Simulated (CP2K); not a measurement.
# Si2H4SOF2 (SMILES O[SiH](F)S[SiH2]F): a first try and a second

Wanted: energy and gradient of Si2H4SOF2, PM3.

Program for the calculation: CP2K 2026.2.

5 further runs of the same task are left out: 2 that didn't finish, 3 set aside as unsound or not needed.

## Step 1: Starting point

Si2H4SOF2: 10 atoms, total charge 0, spin state singlet. SMILES: `O[SiH](F)S[SiH2]F`. Geometry: a rough force-field guess. This is one conformer, not always the lowest.

Bond lengths: O1–Si2 1.675 Å, Si2–F3 1.648 Å, Si2–S4 2.071 Å, S4–Si5 2.142 Å, Si5–F6 1.633 Å, O1–H7 0.972 Å, Si2–H8 1.479 Å, Si5–H9 1.475 Å, Si5–H10 1.444 Å. Some angles: O1–Si2–F3 106.1°, O1–Si2–S4 106.2°, F3–Si2–S4 111.4°, Si2–S4–Si5 92.3°, S4–Si5–F6 108.2°, O1–Si2–H8 108.9°, F3–Si2–H8 109.4°, S4–Si2–H8 114.5°, Si2–O1–H7 110.8°, S4–Si5–H9 110.9°.

## Step 2: Try one

Input file job.inp:

```
&GLOBAL
  PROJECT_NAME job
  RUN_TYPE FREQ
  PRINT_LEVEL MEDIUM
&END GLOBAL

&FORCE_EVAL
  METHOD QS
  &DFT
    CHARGE 0
    MULTIPLICITY 1
    &QS
      METHOD PM3
      EPS_DEFAULT 1.0E-10
      &SE
        &COULOMB
          CUTOFF [angstrom] 50
          RC_RANGE [angstrom] 0
        &END COULOMB
        &EXCHANGE
          CUTOFF [angstrom] 50
          RC_RANGE [angstrom] 0
        &END EXCHANGE
      &END SE
    &END QS
    &POISSON
      PERIODIC NONE
      POISSON_SOLVER ANALYTIC
    &END POISSON
    &SCF
      SCF_GUESS ATOMIC
      EPS_SCF 1.0E-07
      MAX_SCF 80
      ADDED_MOS 4
      &DIAGONALIZATION
        ALGORITHM STANDARD
      &END DIAGONALIZATION
      &MIXING
        METHOD DIRECT_P_MIXING
        ALPHA 0.4
      &END MIXING
    &END SCF
    &PRINT
      &MOMENTS
        PERIODIC F
        REFERENCE COM
        MAX_MOMENT 1
      &END MOMENTS
      &MO ON
        ENERGIES T
        OCCUPATION_NUMBERS T
        NDIGITS 6
        &EACH
          QS_SCF 0
        &END EACH
        ADD_LAST NUMERIC
      &END MO
      &HIRSHFELD OFF
      &END HIRSHFELD
    &END PRINT
  &END DFT
  &SUBSYS
    &CELL
      ABC [angstrom] 12.9 10.7 12.4
      PERIODIC NONE
    &END CELL
    &COORD
      O     -1.866900    -0.738500     1.865800
      Si    -1.061700    -0.210000     0.496000
      F     -1.731300     1.244100     0.104800
      S      0.927100    -0.005900     1.037800
      Si     1.552300     0.177400    -1.003100
      F      0.934200     1.564600    -1.603600
      H     -1.742600    -0.114300     2.601000
      H     -1.301800    -1.171300    -0.601900
      H      1.125500    -0.993300    -1.792500
      H      2.990300     0.307900    -1.041100
    &END COORD
    &TOPOLOGY
      &CENTER_COORDINATES
      &END CENTER_COORDINATES
    &END TOPOLOGY
  &END SUBSYS
  &PRINT
    &FORCES ON
    &END FORCES
  &END PRINT
&END FORCE_EVAL
```

Run with:

```console
OMP_NUM_THREADS=1 cp2k.psmp -i job.inp -o job.out
```

Output:

```text
*******************************************************************************
 *   ___                                                                       *
 *  /   \                                                                      *
 * [ABORT]                                                                     *
 *  \___/                   invalid value for enumeration:FREQ                 *
 *    |                                                                        *
 *  O/|                                                                        *
 * /| |                                                                        *
 * / \                                     input/input_enumeration_types.F:215 *
 *******************************************************************************

 ===== Routine Calling Stack =====

            4 val_create_parsing
            3 section_vals_parse
            2 section_vals_parse
            1 read_input

Program received signal SIGABRT: Process abort signal.

Backtrace for this error:
#0  0x5888325cf957 in ???
#1  0x588852e84cac in __pthread_kill_implementation
#2  0x588852e2bfb7 in raise
#3  0x588852e15d37 in abort
#4  0x588832ca2d83 in ???
#5  0x588832ca4297 in ???
#6  0x588832ca4497 in ???
#7  0x588832e0226f in ???
#8  0x588832e1183b in ???
#9  0x588832e1367b in ???
#10  0x588832e138f7 in ???
#11  0x5888326e9807 in ???
#12  0x588832f54e8b in ???
#13  0x588832f59d0b in ???
#14  0x588832670db3 in ???
#15  0x58883266ef13 in ???
#16  0x588852e16573 in __libc_start_call_main
#17  0x588852e16657 in __libc_start_main_impl
#18  0x58883266f06f in ???
#19  0xffffffffffffffff in ???
```

Run time: 0.32 s. Hardware: 1 thread of Arm Neoverse N1, shared host; peak memory 0.13 GiB.

## Step 3: Reading the log

The input was rejected.

The telling line is `\___/                   invalid value for enumeration:FREQ`. What is wrong: unknown run type.

## Step 4: Try two

Input file calc.inp:

```
&GLOBAL
  PROJECT calc
  RUN_TYPE ENERGY_FORCE
  PRINT_LEVEL MEDIUM
&END GLOBAL

&FORCE_EVAL
  METHOD QUICKSTEP
  &DFT
    CHARGE 0
    MULTIPLICITY 1
    ! Quickstep
    &QS
      METHOD PM3
      EPS_DEFAULT 1.0E-08
      &SE
        &COULOMB
          CUTOFF [angstrom] 50
          RC_RANGE [angstrom] 0
        &END COULOMB
        &EXCHANGE
          CUTOFF [angstrom] 50
          RC_RANGE [angstrom] 0
        &END EXCHANGE
      &END SE
    &END QS
    ! cluster boundary conditions
    &POISSON
      PERIODIC NONE
      POISSON_SOLVER ANALYTIC
    &END POISSON
    ! SCF settings
    &SCF
      SCF_GUESS ATOMIC
      EPS_SCF 1.0E-07
      MAX_SCF 81
      ADDED_MOS 4
      &DIAGONALIZATION
        ALGORITHM STANDARD
      &END DIAGONALIZATION
      &MIXING
        METHOD DIRECT_P_MIXING
        ALPHA 0.1
      &END MIXING
    &END SCF
    &PRINT
      &MOMENTS
        PERIODIC F
        REFERENCE COM
        MAX_MOMENT 1
      &END MOMENTS
      &MO ON
        ENERGIES T
        OCCUPATION_NUMBERS T
        NDIGITS 6
        &EACH
          QS_SCF 0
        &END EACH
        ADD_LAST NUMERIC
      &END MO
      &HIRSHFELD OFF
      &END HIRSHFELD
    &END PRINT
  &END DFT
  ! atoms, cell and kinds
  &SUBSYS
    ! vacuum box
    &CELL
      ABC [angstrom] 12.9 10.7 12.4
      PERIODIC NONE
    &END CELL
    &COORD
      O     -1.866900    -0.738500     1.865800
      Si    -1.061700    -0.210000     0.496000
      F     -1.731300     1.244100     0.104800
      S      0.927100    -0.005900     1.037800
      Si     1.552300     0.177400    -1.003100
      F      0.934200     1.564600    -1.603600
      H     -1.742600    -0.114300     2.601000
      H     -1.301800    -1.171300    -0.601900
      H      1.125500    -0.993300    -1.792500
      H      2.990300     0.307900    -1.041100
    &END COORD
    &TOPOLOGY
      &CENTER_COORDINATES
      &END CENTER_COORDINATES
    &END TOPOLOGY
  &END SUBSYS
  &PRINT
    &FORCES ON
    &END FORCES
  &END PRINT
&END FORCE_EVAL
```

Run with:

```console
OMP_NUM_THREADS=1 cp2k.psmp -i calc.inp -o calc.out
```

Output:

```text
CP2K| version string:                                       CP2K version 2026.2
[...]
 GLOBAL| Method name                                                        CP2K
[...]
 GLOBAL| Run type                                                   ENERGY_FORCE
[...]
                             - Atoms:                                         10
[...]
                             - Spherical basis functions:                     28
[...]
 Number of electrons:                                                         38
[...]
     1 P_Mix/Diag. 0.10E+00    0.0     0.79281081       -52.4640969010 -5.25E+01
[...]
    35 DIIS/Diag.  0.78E-07    0.0     0.00000010       -57.7709052585 -1.42E-13
  *** SCF run converged in    35 steps ***
  Core-core repulsion energy [eV]:                           2693.07648789399173
  Core Hamiltonian energy [eV]:                             -2640.86331727236711
  Two-electron integral energy [eV]:                        -3248.47889870317431
  Electronic energy [eV]:                                   -4265.10276662395427
  Total energy [eV]:                                        -1572.02627872996231
  Atomic reference energy [eV]:                              1561.23828579399901
  Heat of formation [kcal/mol]:                              -248.77704682053047
[...]
 SE_DIPOLE| Moment [Debye]         -0.69754109       1.09051488       1.14847818
 SE_DIPOLE| Derivative [a.u.]       0.00000000       0.00000000       0.00000000
 ENERGY| Total FORCE_EVAL ( QS ) energy [hartree]            -57.770905258506346
 FORCES| Atomic forces [hartree/bohr]
 FORCES|   Atom     x               y               z               |f|
 FORCES|      1 -6.48670601E-03  1.76984734E-02  2.61066188E-02   3.22004482E-02
 FORCES|      2 -3.53793185E-02  2.63488259E-02 -9.03154313E-03   4.50280532E-02
 FORCES|      3  8.99786568E-03 -2.52917857E-02  6.68989683E-03   2.76656959E-02
 FORCES|      4  2.99154432E-02  1.87550568E-04  1.71239294E-02   3.44702462E-02
 FORCES|      5 -6.04064242E-03  2.63051746E-02 -1.49029698E-02   3.08309922E-02
 FORCES|      6  5.17389539E-03 -1.60272133E-02  8.74618629E-04   1.68643327E-02
 FORCES|      7 -7.85298362E-03 -1.90933303E-02 -1.39817213E-02   2.49341762E-02
 FORCES|      8 -2.91671741E-04 -4.63925532E-03 -7.26709420E-03   8.62661118E-03
 FORCES|      9 -2.73386153E-03 -3.77283112E-03 -5.13626197E-03   6.93465504E-03
 FORCES|     10  1.46979795E-02 -1.71560864E-03 -4.75473342E-04   1.48054041E-02
 FORCES| Sum     3.19189120E-16  5.55111512E-17  9.43689571E-16
 FORCES| Total atomic force                                       9.97754072E-16
[...]
```

Run time: 0.47 s. Hardware: 1 thread of Arm Neoverse N1, shared host; peak memory 0.13 GiB.

## Step 5: Outcome

Level: PM3.

| quantity | value |
| --- | --- |
| total energy | -57.77091 Eh |
| dipole moment | 1.73 D |
| HOMO energy | -9.50 eV |
| LUMO energy | -1.78 eV |
| HOMO–LUMO gap | 7.72 eV |
| heat of formation at this unrelaxed shape | -248.8 kcal/mol |
| largest force on an atom | 2.315 eV/Å |

What this shows: The largest force is 2.32 eV/Å: the shape isn't a stationary point for this species at this level.
